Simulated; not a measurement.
# Si63BC64 defect cell: relaxing the atoms and single point

The task, for Si63BC64 defect cell: 3 runs in a chain (relaxing the atoms and single point).

Method: DFT PBE, scalar-relativistic, plane waves, PAW, and further levels as typed in the inputs.

2 further runs of the same task are left out: 2 for a known fault of the program.

**1. The system as given**

The structure is trigonal, space group P3m1 (No. 156). The conventional cell has a = 12.316 Å, b = 12.316 Å, c = 10.082 Å, α = 90.00°, β = 90.00°, γ = 120.00°. Si (site symmetry m) has 4 C at 1.89 Å as nearest neighbours. Around Si (site symmetry 1) lie 4 C at 1.89 Å. Si (site symmetry 3m) is surrounded by 4 C at 1.89 Å. C (site symmetry m) is surrounded by 3 Si at 1.89 Å and 1 B at 1.89 Å. Around C (site symmetry 1) lie 4 Si at 1.89 Å. Around C (site symmetry m) lie 4 Si at 1.89 Å. Only part of the 40 independent sites is listed.

The input asks for a charge of -1 e on the cell.

Coordinates:

```xyz
128
Lattice="12.3160 0.0000 0.0000 -6.1580 10.6660 0.0000 0.0000 0.0000 10.0820" Properties=species:S:1:pos:R:3 pbc="T T T"
Si    0.0000    0.0000    0.0000
Si   -1.5395    2.6665    0.0000
Si   -3.0790    5.3330    0.0000
Si   -4.6185    7.9995    0.0000
Si    3.0790    0.0000    0.0000
Si    1.5395    2.6665    0.0000
Si    0.0000    5.3330    0.0000
Si   -1.5395    7.9995    0.0000
Si    6.1580    0.0000    0.0000
Si    4.6185    2.6665    0.0000
Si    3.0790    5.3330    0.0000
Si    1.5395    7.9995    0.0000
Si    9.2370    0.0000    0.0000
Si    7.6975    2.6665    0.0000
Si    6.1580    5.3330    0.0000
Si    4.6185    7.9995    0.0000
C     0.0000    0.0000    1.8904
C    -1.5395    2.6665    1.8904
C    -3.0790    5.3330    1.8904
C    -4.6185    7.9995    1.8904
C     3.0790    0.0000    1.8904
C     1.5395    2.6665    1.8904
C     0.0000    5.3330    1.8904
C    -1.5395    7.9995    1.8904
C     6.1580    0.0000    1.8904
C     4.6185    2.6665    1.8904
C     3.0790    5.3330    1.8904
C     1.5395    7.9995    1.8904
C     9.2370    0.0000    1.8904
C     7.6975    2.6665    1.8904
C     6.1580    5.3330    1.8904
C     4.6185    7.9995    1.8904
B     0.0000    1.7777    2.5205
Si   -1.5395    4.4442    2.5205
Si   -3.0790    7.1106    2.5205
Si   -4.6185    9.7771    2.5205
Si    3.0790    1.7777    2.5205
Si    1.5395    4.4442    2.5205
Si    0.0000    7.1106    2.5205
Si   -1.5395    9.7771    2.5205
Si    6.1580    1.7777    2.5205
Si    4.6185    4.4442    2.5205
Si    3.0790    7.1106    2.5205
Si    1.5395    9.7771    2.5205
Si    9.2370    1.7777    2.5205
Si    7.6975    4.4442    2.5205
Si    6.1580    7.1106    2.5205
Si    4.6185    9.7771    2.5205
C     0.0000    1.7777    4.4109
C    -1.5395    4.4442    4.4109
C    -3.0790    7.1106    4.4109
C    -4.6185    9.7771    4.4109
C     3.0790    1.7777    4.4109
C     1.5395    4.4442    4.4109
C     0.0000    7.1106    4.4109
C    -1.5395    9.7771    4.4109
C     6.1580    1.7777    4.4109
C     4.6185    4.4442    4.4109
C     3.0790    7.1106    4.4109
C     1.5395    9.7771    4.4109
C     9.2370    1.7777    4.4109
C     7.6975    4.4442    4.4109
C     6.1580    7.1106    4.4109
C     4.6185    9.7771    4.4109
Si    1.5395    0.8888    5.0410
Si    0.0000    3.5553    5.0410
Si   -1.5395    6.2218    5.0410
Si   -3.0790    8.8883    5.0410
Si    4.6185    0.8888    5.0410
Si    3.0790    3.5553    5.0410
Si    1.5395    6.2218    5.0410
Si    0.0000    8.8883    5.0410
Si    7.6975    0.8888    5.0410
Si    6.1580    3.5553    5.0410
Si    4.6185    6.2218    5.0410
Si    3.0790    8.8883    5.0410
Si   10.7765    0.8888    5.0410
Si    9.2370    3.5553    5.0410
Si    7.6975    6.2218    5.0410
Si    6.1580    8.8883    5.0410
C     1.5395    0.8888    6.9314
C     0.0000    3.5553    6.9314
C    -1.5395    6.2218    6.9314
C    -3.0790    8.8883    6.9314
C     4.6185    0.8888    6.9314
C     3.0790    3.5553    6.9314
C     1.5395    6.2218    6.9314
C     0.0000    8.8883    6.9314
C     7.6975    0.8888    6.9314
C     6.1580    3.5553    6.9314
C     4.6185    6.2218    6.9314
C     3.0790    8.8883    6.9314
C    10.7765    0.8888    6.9314
C     9.2370    3.5553    6.9314
C     7.6975    6.2218    6.9314
C     6.1580    8.8883    6.9314
Si    0.0000    1.7777    7.5615
Si   -1.5395    4.4442    7.5615
Si   -3.0790    7.1106    7.5615
Si   -4.6185    9.7771    7.5615
Si    3.0790    1.7777    7.5615
Si    1.5395    4.4442    7.5615
Si    0.0000    7.1106    7.5615
Si   -1.5395    9.7771    7.5615
Si    6.1580    1.7777    7.5615
Si    4.6185    4.4442    7.5615
Si    3.0790    7.1106    7.5615
Si    1.5395    9.7771    7.5615
Si    9.2370    1.7777    7.5615
Si    7.6975    4.4442    7.5615
Si    6.1580    7.1106    7.5615
Si    4.6185    9.7771    7.5615
C     0.0000    1.7777    9.4519
C    -1.5395    4.4442    9.4519
C    -3.0790    7.1106    9.4519
C    -4.6185    9.7771    9.4519
C     3.0790    1.7777    9.4519
C     1.5395    4.4442    9.4519
C     0.0000    7.1106    9.4519
C    -1.5395    9.7771    9.4519
C     6.1580    1.7777    9.4519
C     4.6185    4.4442    9.4519
C     3.0790    7.1106    9.4519
C     1.5395    9.7771    9.4519
C     9.2370    1.7777    9.4519
C     7.6975    4.4442    9.4519
C     6.1580    7.1106    9.4519
C     4.6185    9.7771    9.4519
```

**2. Relaxing the atoms: Si63BC64 defect cell, no spin, charge -1**

The input, input.yaml:

```yaml
crystal:
  lattice:
    - [12.316, 0.0, 0.0]
    - [-6.158, 10.6659688732, 0.0]
    - [0.0, 0.0, 10.082]
  atoms:
    - { symbol: Si, position: [0.0, 0.0, 0.0] }
    - { symbol: Si, position: [0.0, 0.25, 0.0] }
    - { symbol: Si, position: [0.0, 0.5, 0.0] }
    - { symbol: Si, position: [0.0, 0.75, 0.0] }
    - { symbol: Si, position: [0.25, 0.0, 0.0] }
    - { symbol: Si, position: [0.25, 0.25, 0.0] }
    - { symbol: Si, position: [0.25, 0.5, 0.0] }
    - { symbol: Si, position: [0.25, 0.75, 0.0] }
    - { symbol: Si, position: [0.5, 0.0, 0.0] }
    - { symbol: Si, position: [0.5, 0.25, 0.0] }
    - { symbol: Si, position: [0.5, 0.5, 0.0] }
    - { symbol: Si, position: [0.5, 0.75, 0.0] }
    - { symbol: Si, position: [0.75, 0.0, 0.0] }
    - { symbol: Si, position: [0.75, 0.25, 0.0] }
    - { symbol: Si, position: [0.75, 0.5, 0.0] }
    - { symbol: Si, position: [0.75, 0.75, 0.0] }
    - { symbol: C, position: [0.0, 0.0, 0.1875] }
    - { symbol: C, position: [0.0, 0.25, 0.1875] }
    - { symbol: C, position: [0.0, 0.5, 0.1875] }
    - { symbol: C, position: [0.0, 0.75, 0.1875] }
    - { symbol: C, position: [0.25, 0.0, 0.1875] }
    - { symbol: C, position: [0.25, 0.25, 0.1875] }
    - { symbol: C, position: [0.25, 0.5, 0.1875] }
    - { symbol: C, position: [0.25, 0.75, 0.1875] }
    - { symbol: C, position: [0.5, 0.0, 0.1875] }
    - { symbol: C, position: [0.5, 0.25, 0.1875] }
    - { symbol: C, position: [0.5, 0.5, 0.1875] }
    - { symbol: C, position: [0.5, 0.75, 0.1875] }
    - { symbol: C, position: [0.75, 0.0, 0.1875] }
    - { symbol: C, position: [0.75, 0.25, 0.1875] }
    - { symbol: C, position: [0.75, 0.5, 0.1875] }
    - { symbol: C, position: [0.75, 0.75, 0.1875] }
    - { symbol: B, position: [0.0833333332, 0.1666666668, 0.25] }
    - { symbol: Si, position: [0.0833333332, 0.4166666667, 0.25] }
    - { symbol: Si, position: [0.0833333332, 0.6666666668, 0.25] }
    - { symbol: Si, position: [0.0833333332, 0.9166666668, 0.25] }
    - { symbol: Si, position: [0.3333333333, 0.1666666668, 0.25] }
    - { symbol: Si, position: [0.3333333333, 0.4166666667, 0.25] }
    - { symbol: Si, position: [0.3333333333, 0.6666666668, 0.25] }
    - { symbol: Si, position: [0.3333333333, 0.9166666668, 0.25] }
    - { symbol: Si, position: [0.5833333332, 0.1666666668, 0.25] }
    - { symbol: Si, position: [0.5833333332, 0.4166666667, 0.25] }
    - { symbol: Si, position: [0.5833333332, 0.6666666668, 0.25] }
    - { symbol: Si, position: [0.5833333332, 0.9166666668, 0.25] }
    - { symbol: Si, position: [0.8333333332, 0.1666666668, 0.25] }
    - { symbol: Si, position: [0.8333333332, 0.4166666667, 0.25] }
    - { symbol: Si, position: [0.8333333332, 0.6666666668, 0.25] }
    - { symbol: Si, position: [0.8333333332, 0.9166666668, 0.25] }
    - { symbol: C, position: [0.0833333332, 0.1666666668, 0.4375] }
    - { symbol: C, position: [0.0833333332, 0.4166666667, 0.4375] }
    - { symbol: C, position: [0.0833333332, 0.6666666668, 0.4375] }
    - { symbol: C, position: [0.0833333332, 0.9166666668, 0.4375] }
    - { symbol: C, position: [0.3333333333, 0.1666666668, 0.4375] }
    - { symbol: C, position: [0.3333333333, 0.4166666667, 0.4375] }
    - { symbol: C, position: [0.3333333333, 0.6666666668, 0.4375] }
    - { symbol: C, position: [0.3333333333, 0.9166666668, 0.4375] }
    - { symbol: C, position: [0.5833333332, 0.1666666668, 0.4375] }
    - { symbol: C, position: [0.5833333332, 0.4166666667, 0.4375] }
    - { symbol: C, position: [0.5833333332, 0.6666666668, 0.4375] }
    - { symbol: C, position: [0.5833333332, 0.9166666668, 0.4375] }
    - { symbol: C, position: [0.8333333332, 0.1666666668, 0.4375] }
    - { symbol: C, position: [0.8333333332, 0.4166666667, 0.4375] }
    - { symbol: C, position: [0.8333333332, 0.6666666668, 0.4375] }
    - { symbol: C, position: [0.8333333332, 0.9166666668, 0.4375] }
    - { symbol: Si, position: [0.1666666668, 0.0833333332, 0.5] }
    - { symbol: Si, position: [0.1666666668, 0.3333333333, 0.5] }
    - { symbol: Si, position: [0.1666666668, 0.5833333332, 0.5] }
    - { symbol: Si, position: [0.1666666668, 0.8333333332, 0.5] }
    - { symbol: Si, position: [0.4166666667, 0.0833333332, 0.5] }
    - { symbol: Si, position: [0.4166666667, 0.3333333333, 0.5] }
    - { symbol: Si, position: [0.4166666667, 0.5833333332, 0.5] }
    - { symbol: Si, position: [0.4166666667, 0.8333333332, 0.5] }
    - { symbol: Si, position: [0.6666666668, 0.0833333332, 0.5] }
    - { symbol: Si, position: [0.6666666668, 0.3333333333, 0.5] }
    - { symbol: Si, position: [0.6666666668, 0.5833333332, 0.5] }
    - { symbol: Si, position: [0.6666666668, 0.8333333332, 0.5] }
    - { symbol: Si, position: [0.9166666668, 0.0833333332, 0.5] }
    - { symbol: Si, position: [0.9166666668, 0.3333333333, 0.5] }
    - { symbol: Si, position: [0.9166666668, 0.5833333332, 0.5] }
    - { symbol: Si, position: [0.9166666668, 0.8333333332, 0.5] }
    - { symbol: C, position: [0.1666666668, 0.0833333332, 0.6875] }
    - { symbol: C, position: [0.1666666668, 0.3333333333, 0.6875] }
    - { symbol: C, position: [0.1666666668, 0.5833333332, 0.6875] }
    - { symbol: C, position: [0.1666666668, 0.8333333332, 0.6875] }
    - { symbol: C, position: [0.4166666667, 0.0833333332, 0.6875] }
    - { symbol: C, position: [0.4166666667, 0.3333333333, 0.6875] }
    - { symbol: C, position: [0.4166666667, 0.5833333332, 0.6875] }
    - { symbol: C, position: [0.4166666667, 0.8333333332, 0.6875] }
    - { symbol: C, position: [0.6666666668, 0.0833333332, 0.6875] }
    - { symbol: C, position: [0.6666666668, 0.3333333333, 0.6875] }
    - { symbol: C, position: [0.6666666668, 0.5833333332, 0.6875] }
    - { symbol: C, position: [0.6666666668, 0.8333333332, 0.6875] }
    - { symbol: C, position: [0.9166666668, 0.0833333332, 0.6875] }
    - { symbol: C, position: [0.9166666668, 0.3333333333, 0.6875] }
    - { symbol: C, position: [0.9166666668, 0.5833333332, 0.6875] }
    - { symbol: C, position: [0.9166666668, 0.8333333332, 0.6875] }
    - { symbol: Si, position: [0.0833333332, 0.1666666668, 0.75] }
    - { symbol: Si, position: [0.0833333332, 0.4166666667, 0.75] }
    - { symbol: Si, position: [0.0833333332, 0.6666666668, 0.75] }
    - { symbol: Si, position: [0.0833333332, 0.9166666668, 0.75] }
    - { symbol: Si, position: [0.3333333333, 0.1666666668, 0.75] }
    - { symbol: Si, position: [0.3333333333, 0.4166666667, 0.75] }
    - { symbol: Si, position: [0.3333333333, 0.6666666668, 0.75] }
    - { symbol: Si, position: [0.3333333333, 0.9166666668, 0.75] }
    - { symbol: Si, position: [0.5833333332, 0.1666666668, 0.75] }
    - { symbol: Si, position: [0.5833333332, 0.4166666667, 0.75] }
    - { symbol: Si, position: [0.5833333332, 0.6666666668, 0.75] }
    - { symbol: Si, position: [0.5833333332, 0.9166666668, 0.75] }
    - { symbol: Si, position: [0.8333333332, 0.1666666668, 0.75] }
    - { symbol: Si, position: [0.8333333332, 0.4166666667, 0.75] }
    - { symbol: Si, position: [0.8333333332, 0.6666666668, 0.75] }
    - { symbol: Si, position: [0.8333333332, 0.9166666668, 0.75] }
    - { symbol: C, position: [0.0833333332, 0.1666666668, 0.9375] }
    - { symbol: C, position: [0.0833333332, 0.4166666667, 0.9375] }
    - { symbol: C, position: [0.0833333332, 0.6666666668, 0.9375] }
    - { symbol: C, position: [0.0833333332, 0.9166666668, 0.9375] }
    - { symbol: C, position: [0.3333333333, 0.1666666668, 0.9375] }
    - { symbol: C, position: [0.3333333333, 0.4166666667, 0.9375] }
    - { symbol: C, position: [0.3333333333, 0.6666666668, 0.9375] }
    - { symbol: C, position: [0.3333333333, 0.9166666668, 0.9375] }
    - { symbol: C, position: [0.5833333332, 0.1666666668, 0.9375] }
    - { symbol: C, position: [0.5833333332, 0.4166666667, 0.9375] }
    - { symbol: C, position: [0.5833333332, 0.6666666668, 0.9375] }
    - { symbol: C, position: [0.5833333332, 0.9166666668, 0.9375] }
    - { symbol: C, position: [0.8333333332, 0.1666666668, 0.9375] }
    - { symbol: C, position: [0.8333333332, 0.4166666667, 0.9375] }
    - { symbol: C, position: [0.8333333332, 0.6666666668, 0.9375] }
    - { symbol: C, position: [0.8333333332, 0.9166666668, 0.9375] }
total_charge: -1
scf:
  occupations: { method: fixed }
output:
  forces: true
  stress: false
  eigenvalues: true
  efg: {}
  charged_corrections: { epsilon: 10.0 }
hamiltonian:
  xc: pbe
kpoints:
  mp_grid: { grid: [1, 1, 1] }
basis:
  ecutwfc: 450
relax:
  f_tol: 0.02
  max_steps: 40
```

Started as:

```console
dft run input.yaml --threads 8 --pin off --max-ram 22528MiB --backend cpu --events-out ev --progress --plain --runs-dir out
```

Log (excerpt; [...] marks lines left out):

```text
Warning: RAYON_NUM_THREADS=8 ignored (pool sized by the plan → 8); use --threads N
[...]
Pseudopotentials: kind: paw
Pseudopotential: Si, paw, valence charge 4, recommended cutoff 420 eV (normal), Si.paw
Pseudopotential: C, paw, valence charge 4, recommended cutoff 420 eV (normal), C.paw
Pseudopotential: B, paw, valence charge 3, recommended cutoff 420 eV (normal), B.paw
Functional definition: PBE
[...]
Crystal: 128 atoms, lattice volume = 1324.392 Å³
Basis set: ecut = 450 eV, 28679 PW (Γ), exchange–correlation on 180×180×144 points (8 copies of the dense FFT grid, shifted against one another)
Bands: 384, of which v1, the nominal top of the filled ones, is band 256 counted from 1 (255 counted from 0)
[...]
    - { symbol: C, position: [0.33328643612552855, 0.6665728722510571, 0.9373327449959541] }
    - { symbol: C, position: [0.33328643612552866, 0.9167135638744716, 0.9373327449959541] }
    - { symbol: C, position: [0.583396304468545, 0.16679260893708986, 0.9374187833792278] }
    - { symbol: C, position: [0.5832622804473201, 0.41663114022366005, 0.9370735933244838] }
    - { symbol: C, position: [0.5833963044685451, 0.6666036955314552, 0.9374187833792278] }
    - { symbol: C, position: [0.5834271277489429, 0.9167135638744716, 0.9373327449959541] }
    - { symbol: C, position: [0.8341940615858516, 0.16682901234791386, 0.9376799410784484] }
    - { symbol: C, position: [0.8333688597763399, 0.41663114022366005, 0.9370735933244838] }
    - { symbol: C, position: [0.83336885977634, 0.66673771955268, 0.9370735933244838] }
    - { symbol: C, position: [0.8341940615858516, 0.9173650492379379, 0.9376799410784484] }
```

Wall time 40 s (8 threads of AMD EPYC 7R43 (Zen 3), shared host); peak memory 2 GiB.

The steps of the relaxation:

```csv
step,E - E(step 1) (eV/cell),largest force component (eV/Å)
1,0.0000,1.5535
2,-0.6588,0.6032
3,-0.7211,0.0857
4,-0.7249,0.0212
5,-0.7250,0.0089
```

Step 1 is the start.

(Continued in part 2 of 3.)
